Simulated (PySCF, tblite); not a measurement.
# BrHPbSe: diradical character

Aim: compute the diradical character of BrHPbSe (`[SeH][Pb][Br]`).

Computed with tblite 0.8.0 and PySCF 2.14.0 and routines of our own; the level stands in each step. Atoms count from 0.

## 1. The starting structure

4 atoms, charge 0, high-spin multiplicity 3; geometry from: distance geometry.

## 2. Relaxing the molecule with GFN2-xTB, multiplicity 3

Job settings and geometry (Å):

```
{"job": {"kind": "relax", "method": "GFN2-xTB"}, "charge": 0, "multiplicity": 3}
Pb     0.807200     0.975300    -0.209700
Br     2.968200    -0.368200    -0.572100
Se    -1.397500    -0.698000    -0.476200
H     -2.378000     0.090900     0.386300
```

Command:

```
$ OMP_NUM_THREADS=1 python exch_run.py task.json out
```

The driver reads the jobs from task.json and runs them one after another.

Standard output:

```text
step      E/eV     max force
  0    -273.99649    1.559
  1    -274.07997    1.212
  2    -274.20899    0.540
  3    -274.21745    0.370
  4    -274.22911    0.185
  5    -274.23008    0.164
  6    -274.23301    0.137
  7    -274.23504    0.135
  8    -274.23634    0.137
  9    -274.23713    0.147
 10    -274.23886    0.185
 11    -274.24305    0.265
 12    -274.25629    0.287
 13    -274.25677    0.411
 14    -274.26627    0.213
 15    -274.26852    0.155
 16    -274.26988    0.139
 17    -274.27081    0.141
 18    -274.27793    0.213
 19    -274.28036    0.251
 20    -274.29220    0.541
 21    -274.30136    0.439
 22    -274.33167    0.409
 23    -274.36024    0.245
 24    -274.37387    0.286
 25    -274.33248    1.324
 26    -274.38030    0.182
 27    -274.38311    0.025
 28    -274.38360    0.012
```

Along the way: (the energy doesn't fall at every step)

```
step  energy from step 0 (eV)  largest force (eV/Å)
   0                   0.0000                1.5586
   1                  -0.0835                1.2116
   2                  -0.2125                0.5399
   3                  -0.2210                0.3700
   4                  -0.2326                0.1855
   5                  -0.2336                0.1640
   6                  -0.2365                0.1366
   7                  -0.2386                0.1351
   8                  -0.2398                0.1372
   9                  -0.2406                0.1466
  10                  -0.2424                0.1848
  11                  -0.2466                0.2649
  12                  -0.2598                0.2871
  13                  -0.2603                0.4110
  14                  -0.2698                0.2126
  15                  -0.2720                0.1546
  16                  -0.2734                0.1392
  17                  -0.2743                0.1405
  18                  -0.2814                0.2135
  19                  -0.2839                0.2507
  20                  -0.2957                0.5408
  21                  -0.3049                0.4388
  22                  -0.3352                0.4086
  23                  -0.3637                0.2451
  24                  -0.3774                0.2865
  25                  -0.3360                1.3236
  26                  -0.3838                0.1823
  27                  -0.3866                0.0252
  28                  -0.3871                0.0117
```

Close pairs (by a distance rule), those that changed most:

```
   bond  before (Å)  after (Å)  change (Å)
Pb0–Br1       2.570      2.741      +0.171
 Se2–H3       1.526      1.469      -0.057
Pb0–Se2       2.781      2.776      -0.004
```

The final coordinates are the input of the step that follows.

## 3. Geometry optimisation at PBE0-D3(BJ)/def2-SVP, multiplicity 3

Job settings and geometry (Å):

```
{"job": {"kind": "geom", "xc": "PBE0", "basis": "def2-SVP", "d3": "d3bj", "grid": 1, "mult": 3}, "charge": 0, "multiplicity": 3}
Pb     0.824673     1.501461    -0.520796
Br     2.374070    -0.740662    -0.228740
Se    -1.370439    -0.181810    -0.757601
H     -1.807937    -0.569443     0.589729
```

Standard output:

```text
step   0  E = -5168.01381427  max force = 0.012672
step   1  E = -5168.01813177  max force = 0.012042
step   2  E = -5168.02394581  max force = 0.012521
step   3  E = -5168.02758617  max force = 0.011223
step   4  E = -5168.02839135  max force = 0.003809
step   5  E = -5168.02910130  max force = 0.001830
step   6  E = -5168.02930565  max force = 0.002032
step   7  E = -5168.02936637  max force = 0.001352
step   8  E = -5168.02899943  max force = 0.003159
step   9  E = -5168.02947478  max force = 0.003072
step  10  E = -5168.02981734  max force = 0.002103
step  11  E = -5168.02977782  max force = 0.001033
step  12  E = -5168.02978907  max force = 0.001108
step  13  E = -5168.02975271  max force = 0.000850
step  14  E = -5168.02973259  max force = 0.000749
step  15  E = -5168.02975660  max force = 0.000736
step  16  E = -5168.02976107  max force = 0.000582
step  17  E = -5168.02976303  max force = 0.000447
step  18  E = -5168.02976108  max force = 0.000425
step  19  E = -5168.02975897  max force = 0.000406
step  20  E = -5168.02975765  max force = 0.000402
optimisation converged
```

Run time: 3.5 min. Hardware: 1 thread of Intel Xeon Platinum 8259CL at 2.50GHz, shared host; peak memory 0.41 GiB.

The steps of the relaxation: (the energy doesn't fall at every step)

```
step  energy from step 0 (eV)  largest force component (eV/Å)
   0                   0.0000                          0.6516
   1                  -0.1175                          0.6192
   2                  -0.2757                          0.6439
   3                  -0.3748                          0.5771
   4                  -0.3967                          0.1959
   5                  -0.4160                          0.0941
   6                  -0.4215                          0.1045
   7                  -0.4232                          0.0695
   8                  -0.4132                          0.1624
   9                  -0.4261                          0.1580
  10                  -0.4355                          0.1081
  11                  -0.4344                          0.0531
  12                  -0.4347                          0.0570
  13                  -0.4337                          0.0437
  14                  -0.4332                          0.0385
  15                  -0.4338                          0.0378
  16                  -0.4339                          0.0299
  17                  -0.4340                          0.0230
  18                  -0.4339                          0.0219
  19                  -0.4339                          0.0209
  20                  -0.4338                          0.0207
```

Close pairs (by a distance rule), those that changed most:

```
   bond  before (Å)  after (Å)  change (Å)
Pb0–Se2       2.776      2.858      +0.081
Pb0–Br1       2.741      2.799      +0.058
 Se2–H3       1.469      1.473      +0.005
```

The next job starts from the end point, and lists it.

```
                       at the end point  value
point group (found at 0.08 Å tolerance)     C1
                      dipole moment (D)    n/a
                                   ⟨S²⟩  2.006
```

## 4. Relaxing the molecule at PBE0-D3(BJ)/def2-SVP, multiplicity 1 (broken symmetry allowed)

Job settings and geometry (Å):

```
{"job": {"kind": "geom", "xc": "PBE0", "basis": "def2-SVP", "d3": "d3bj", "grid": 1, "mult": 1, "from_first": true, "bs": true}, "charge": 0, "multiplicity": 1}
Pb     0.715132     1.789566    -0.562313
Br     1.689663    -0.833338    -0.625465
Se    -1.239986    -0.294416    -0.577875
H     -1.144442    -0.652266     0.848245
```

Standard output:

```text
step   0  E = -5168.03795599  max force = 0.041940
step   1  E = -5168.05580971  max force = 0.047046
step   2  E = -5168.07290306  max force = 0.036844
step   3  E = -5168.08403260  max force = 0.015953
step   4  E = -5168.08675322  max force = 0.004145
step   5  E = -5168.08842912  max force = 0.005409
step   6  E = -5168.09296010  max force = 0.003604
step   7  E = -5168.09905861  max force = 0.007091
step   8  E = -5168.09690785  max force = 0.008967
step   9  E = -5168.09970122  max force = 0.003556
step  10  E = -5168.09905608  max force = 0.003660
step  11  E = -5168.10003926  max force = 0.002957
step  12  E = -5168.10005102  max force = 0.003305
step  13  E = -5168.10006584  max force = 0.002603
step  14  E = -5168.10008008  max force = 0.002130
step  15  E = -5168.10009150  max force = 0.001677
step  16  E = -5168.10009796  max force = 0.001315
step  17  E = -5168.10009996  max force = 0.001151
step  18  E = -5168.10010066  max force = 0.001073
step  19  E = -5168.10010092  max force = 0.001034
step  20  E = -5168.10010102  max force = 0.001015
step  21  E = -5168.10010109  max force = 0.001006
step  22  E = -5168.10010115  max force = 0.000994
step  23  E = -5168.10010120  max force = 0.000981
step  24  E = -5168.10010125  max force = 0.000973
step  25  E = -5168.10010129  max force = 0.000971
step  26  E = -5168.10010132  max force = 0.000968
step  27  E = -5168.10010134  max force = 0.000972
step  28  E = -5168.10010136  max force = 0.000970
step  29  E = -5168.10010136  max force = 0.000969
step  30  E = -5168.10010136  max force = 0.000969
step  31  E = -5168.10010136  max force = 0.000967
step  32  E = -5168.10010134  max force = 0.000965
step  33  E = -5168.10010131  max force = 0.000960
step  34  E = -5168.10010128  max force = 0.000968
step  35  E = -5168.10010125  max force = 0.000967
step  36  E = -5168.10010121  max force = 0.000967
step  37  E = -5168.10010117  max force = 0.000965
step  38  E = -5168.10010111  max force = 0.000965
step  39  E = -5168.10010105  max force = 0.000965
step  40  E = -5168.10010098  max force = 0.000963
step  41  E = -5168.10010091  max force = 0.000962
step  42  E = -5168.10010082  max force = 0.000962
step  43  E = -5168.10010074  max force = 0.000960
step  44  E = -5168.10010064  max force = 0.000959
step  45  E = -5168.10010054  max force = 0.000959
optimisation not converged
```

Wall time 6.7 min (1 thread of Intel Xeon Platinum 8259CL at 2.50GHz, shared host); peak memory 0.43 GiB.

Along the way: (not every step is listed) (the energy doesn't fall at every step)

```
step  energy from step 0 (eV)  largest force component (eV/Å)
   0                   0.0000                          2.1566
   1                  -0.4858                          2.4192
   2                  -0.9510                          1.8946
   3                  -1.2538                          0.8203
   4                  -1.3278                          0.2131
   5                  -1.3734                          0.2781
   6                  -1.4967                          0.1853
   7                  -1.6627                          0.3646
   8                  -1.6042                          0.4611
  11                  -1.6894                          0.1521
  14                  -1.6905                          0.1095
  17                  -1.6910                          0.0592
  20                  -1.6911                          0.0522
  23                  -1.6911                          0.0504
  26                  -1.6911                          0.0498
  29                  -1.6911                          0.0498
  32                  -1.6911                          0.0496
  35                  -1.6911                          0.0497
  38                  -1.6911                          0.0496
  40                  -1.6911                          0.0495
  41                  -1.6910                          0.0495
  42                  -1.6910                          0.0495
  43                  -1.6910                          0.0494
  44                  -1.6910                          0.0493
  45                  -1.6910                          0.0493
```

Distances of close pairs at the start and the end, largest changes first:

```
   bond  before (Å)  after (Å)  change (Å)
Pb0–Se2       2.858      2.659      -0.199
Pb0–Br1       2.799      2.629      -0.169
 Se2–H3       1.473      1.472      -0.001
```

The end geometry:

```
Pb    0.58230    1.38126   -0.89768
Br    1.99906   -0.80127   -0.51942
Se   -1.64426    0.34040    0.11575
H    -0.91675   -0.91084    0.38395
```

The optimisation stopped before it met its thresholds, so this geometry is not quite a stationary point, and what follows inherits that.

```
                       at the end point  value
point group (found at 0.08 Å tolerance)     Cs
                      dipole moment (D)    n/a
                                   ⟨S²⟩  0.000
```

## 5. Diradical character: CASSCF and SC-NEVPT2/def2-SVP (2,2), geometry of multiplicity 3

Job settings and geometry (Å):

```
{"job": {"kind": "cas", "basis": "def2-SVP", "active": "magnetic"}, "charge": 0, "high_spin_multiplicity": 3}
Pb     0.715132     1.789566    -0.562313
Br     1.689663    -0.833338    -0.625465
Se    -1.239986    -0.294416    -0.577875
H     -1.144442    -0.652266     0.848245
```

Level: CASSCF and SC-NEVPT2/def2-SVP spin states, gas phase.

Standard output:

```text
start orbitals: natural orbitals of the high-spin HF determinant (converged)
active space: 2 electrons in 2 orbitals, 45 closed; orbitals optimised for multiplicities 3 1
macro   0  E = -5164.0972176916  dE =  0.000e+00  |g| = 1.794e-02
macro   1  E = -5164.0973356388  dE = -1.179e-04  |g| = 7.609e-03
macro   2  E = -5164.0973809128  dE = -4.527e-05  |g| = 5.635e-03
macro   3  E = -5164.0973999387  dE = -1.903e-05  |g| = 4.490e-03
macro   4  E = -5164.0974095471  dE = -9.608e-06  |g| = 2.434e-03
macro   5  E = -5164.0974117368  dE = -2.190e-06  |g| = 1.304e-03
macro   6  E = -5164.0974124992  dE = -7.624e-07  |g| = 6.673e-04
macro   7  E = -5164.0974128270  dE = -3.278e-07  |g| = 4.308e-04
macro   8  E = -5164.0974129800  dE = -1.530e-07  |g| = 2.734e-04
macro   9  E = -5164.0974130349  dE = -5.490e-08  |g| = 1.717e-04
CASSCF converged, mean energy = -5164.0974130349
2S+1 = 3  root 0  E(CAS) = -5164.09750398  E(NEVPT2) = -5164.65456999  occupations 1.000 1.000
2S+1 = 1  root 0  E(CAS) = -5164.09732209  E(NEVPT2) = -5164.65551091  occupations 1.141 0.859
2S+1 = 1  root 1  E(CAS) = -5164.01467088  E(NEVPT2) = -5164.68168515  occupations 2.000 0.000
2S+1 = 1  root 2  E(CAS) = -5163.84237582  E(NEVPT2) = -5164.50798847  occupations 2.000 0.000
D(spin-spin) = -0.0356 cm-1, E/D = 0.021
```

Wall time 6.1 s (1 thread of Intel Xeon Platinum 8259CL at 2.50GHz, shared host); peak memory 0.43 GiB.

J and the spin gap of this run are not to be taken as properties: root 1 of multiplicity 1 falls 16 kcal/mol below the states compared once NEVPT2 is added, so the orbitals were not made for the lowest state.

Mulliken spin populations of the high-spin state:

```
atom  value (e)
 Pb0       0.98
 Br1       0.17
 Se2       0.84
  H3       0.00
```

## 6. Diradical character: CASSCF and SC-NEVPT2/def2-SVP (2,2), geometry of multiplicity 3

Job settings and geometry (Å):

```
{"job": {"kind": "cas", "basis": "def2-SVP", "active": "natural", "max": 8, "thr": 0.006, "orbitals": "high"}, "charge": 0, "high_spin_multiplicity": 3}
Pb     0.715132     1.789566    -0.562313
Br     1.689663    -0.833338    -0.625465
Se    -1.239986    -0.294416    -0.577875
H     -1.144442    -0.652266     0.848245
```

Level: CASSCF and SC-NEVPT2/def2-SVP spin states, gas phase.

Standard output:

```text
start orbitals: natural orbitals of the high-spin HF determinant (converged)
active space: 2 electrons in 2 orbitals, 45 closed; orbitals optimised for multiplicities 3
macro   0  E = -5164.0974479772  dE =  0.000e+00  |g| = 1.368e-02
macro   1  E = -5164.0975182976  dE = -7.032e-05  |g| = 6.704e-03
macro   2  E = -5164.0975528754  dE = -3.458e-05  |g| = 5.338e-03
macro   3  E = -5164.0975643043  dE = -1.143e-05  |g| = 3.867e-03
macro   4  E = -5164.0975697262  dE = -5.422e-06  |g| = 1.614e-03
macro   5  E = -5164.0975704599  dE = -7.338e-07  |g| = 7.879e-04
macro   6  E = -5164.0975706776  dE = -2.177e-07  |g| = 3.641e-04
macro   7  E = -5164.0975707992  dE = -1.216e-07  |g| = 2.652e-04
macro   8  E = -5164.0975708605  dE = -6.132e-08  |g| = 1.884e-04
CASSCF converged, mean energy = -5164.0975708605
2S+1 = 3  root 0  E(CAS) = -5164.09757086  E(NEVPT2) = -5164.65474173  occupations 1.000 1.000
2S+1 = 1  root 0  E(CAS) = -5164.09712186  E(NEVPT2) = -5164.65549553  occupations 1.123 0.877
2S+1 = 1  root 1  E(CAS) = -5164.01525595  E(NEVPT2) = -5164.68207426  occupations 2.000 0.000
2S+1 = 1  root 2  E(CAS) = -5163.84385619  E(NEVPT2) = -5164.50825568  occupations 2.000 0.000
D(spin-spin) = -0.0352 cm-1, E/D = 0.021
```

Run time: 2.5 s. Hardware: 1 thread of Intel Xeon Platinum 8259CL at 2.50GHz, shared host; peak memory 0.43 GiB.

J and the spin gap of this run are not to be taken as properties: root 1 of multiplicity 1 falls 17 kcal/mol below the states compared once NEVPT2 is added, so the orbitals were not made for the lowest state; the orbitals were optimised for multiplicity 3 alone, so the other state lies too high.

## 7. Diradical character: HF/def2-SVP, geometry of multiplicity 3

Job settings and geometry (Å):

```
{"job": {"kind": "bs", "xc": "HF", "basis": "def2-SVP", "rks": true, "grid": 1}, "charge": 0, "high_spin_multiplicity": 3}
Pb     0.715132     1.789566    -0.562313
Br     1.689663    -0.833338    -0.625465
Se    -1.239986    -0.294416    -0.577875
H     -1.144442    -0.652266     0.848245
```

With the program's defaults for keys left out, this is: HF/def2-SVP high-spin, broken-symmetry and restricted single points, gas phase.

Standard output:

```text
high-spin state, multiplicity 3
final grid: 46504 points
cycle   1  E = -5162.8789692772  dE = -2.527e+01  |g| = 1.250e+00  |ddm| = 9.219e+00
cycle   2  E = -5162.5913030690  dE =  2.877e-01  |g| = 1.216e+00  |ddm| = 4.956e+00
cycle   3  E = -5163.9967238536  dE = -1.405e+00  |g| = 3.033e-01  |ddm| = 3.775e+00
cycle   4  E = -5164.0905542711  dE = -9.383e-02  |g| = 9.505e-02  |ddm| = 5.264e-01
cycle   5  E = -5164.1014726320  dE = -1.092e-02  |g| = 3.768e-02  |ddm| = 2.038e-01
cycle   6  E = -5164.1041593681  dE = -2.687e-03  |g| = 1.416e-02  |ddm| = 1.236e-01
cycle   7  E = -5164.1046216518  dE = -4.623e-04  |g| = 7.122e-03  |ddm| = 4.929e-02
cycle   8  E = -5164.1047725654  dE = -1.509e-04  |g| = 4.119e-03  |ddm| = 2.535e-02
cycle   9  E = -5164.1048572305  dE = -8.467e-05  |g| = 2.177e-03  |ddm| = 2.314e-02
cycle  10  E = -5164.1048880786  dE = -3.085e-05  |g| = 1.034e-03  |ddm| = 1.640e-02
cycle  11  E = -5164.1048965033  dE = -8.425e-06  |g| = 5.374e-04  |ddm| = 9.101e-03
cycle  12  E = -5164.1048988850  dE = -2.382e-06  |g| = 3.126e-04  |ddm| = 4.824e-03
cycle  13  E = -5164.1048998374  dE = -9.524e-07  |g| = 1.793e-04  |ddm| = 3.300e-03
cycle  14  E = -5164.1049001356  dE = -2.982e-07  |g| = 1.080e-04  |ddm| = 1.814e-03
cycle  15  E = -5164.1049002464  dE = -1.107e-07  |g| = 6.167e-05  |ddm| = 1.194e-03
cycle  16  E = -5164.1049002818  dE = -3.548e-08  |g| = 2.862e-05  |ddm| = 7.291e-04
cycle  17  E = -5164.1049002882  dE = -6.381e-09  |g| = 1.251e-05  |ddm| = 3.237e-04
converged SCF energy = -5164.1049002882

broken-symmetry state, M_S = 0, start: spins of the second site flipped
final grid: 25800 points
cycle   1  E = -5164.1040480207  dE = -7.086e-03  |g| = 2.920e-02  |ddm| = 1.429e-01
cycle   2  E = -5164.1051391020  dE = -1.091e-03  |g| = 1.249e-02  |ddm| = 5.761e-02
cycle   3  E = -5164.1054480459  dE = -3.089e-04  |g| = 3.643e-03  |ddm| = 4.318e-02
cycle   4  E = -5164.1054843677  dE = -3.632e-05  |g| = 2.231e-03  |ddm| = 1.196e-02
cycle   5  E = -5164.1055014320  dE = -1.706e-05  |g| = 8.930e-04  |ddm| = 1.040e-02
cycle   6  E = -5164.1055058750  dE = -4.443e-06  |g| = 3.533e-04  |ddm| = 6.525e-03
cycle   7  E = -5164.1055064295  dE = -5.545e-07  |g| = 1.717e-04  |ddm| = 2.259e-03
cycle   8  E = -5164.1055065568  dE = -1.273e-07  |g| = 7.155e-05  |ddm| = 1.164e-03
cycle   9  E = -5164.1055065802  dE = -2.335e-08  |g| = 3.742e-05  |ddm| = 4.199e-04
cycle  10  E = -5164.1055065876  dE = -7.364e-09  |g| = 2.290e-05  |ddm| = 2.110e-04
converged SCF energy = -5164.1055065876

<S^2> high spin = 2.0228, broken symmetry = 1.0258
E(HS) - E(BS) = 133.07 cm-1
J_noodleman = -133.07 cm-1
J_unprojected = -66.53 cm-1
J_yamaguchi = -133.47 cm-1

restricted closed-shell singlet
final grid: 25800 points
cycle   1  E = -5164.0740636266  dE = -5.698e-02  |g| = 2.756e-01  |ddm| = 1.218e+00
cycle   2  E = -5164.0871300836  dE = -1.307e-02  |g| = 1.799e-01  |ddm| = 6.204e-01
cycle   3  E = -5164.0933487575  dE = -6.219e-03  |g| = 1.188e-02  |ddm| = 1.988e-01
cycle   4  E = -5164.0934870082  dE = -1.383e-04  |g| = 5.986e-03  |ddm| = 3.483e-02
cycle   5  E = -5164.0935363981  dE = -4.939e-05  |g| = 1.922e-03  |ddm| = 2.786e-02
cycle   6  E = -5164.0935459925  dE = -9.594e-06  |g| = 1.017e-03  |ddm| = 1.128e-02
cycle   7  E = -5164.0935501939  dE = -4.201e-06  |g| = 4.240e-04  |ddm| = 9.530e-03
cycle   8  E = -5164.0935510040  dE = -8.102e-07  |g| = 1.739e-04  |ddm| = 4.434e-03
cycle   9  E = -5164.0935511311  dE = -1.271e-07  |g| = 7.298e-05  |ddm| = 1.795e-03
cycle  10  E = -5164.0935511501  dE = -1.902e-08  |g| = 3.416e-05  |ddm| = 6.481e-04
cycle  11  E = -5164.0935511544  dE = -4.256e-09  |g| = 1.557e-05  |ddm| = 3.174e-04
converged SCF energy = -5164.0935511544
```

Wall time 3.3 s (1 thread of Intel Xeon Platinum 8259CL at 2.50GHz, shared host); peak memory 0.43 GiB.

Key values:

```
                                                                           quantity          value
                                                                      J (Yamaguchi)      -133 cm⁻¹
                                                      low less high spin, projected  -0.8 kcal/mol
closed shell less high spin (no spin gap: the broken-symmetry state lies far lower)   7.1 kcal/mol
```

[end of part 1 of 3]
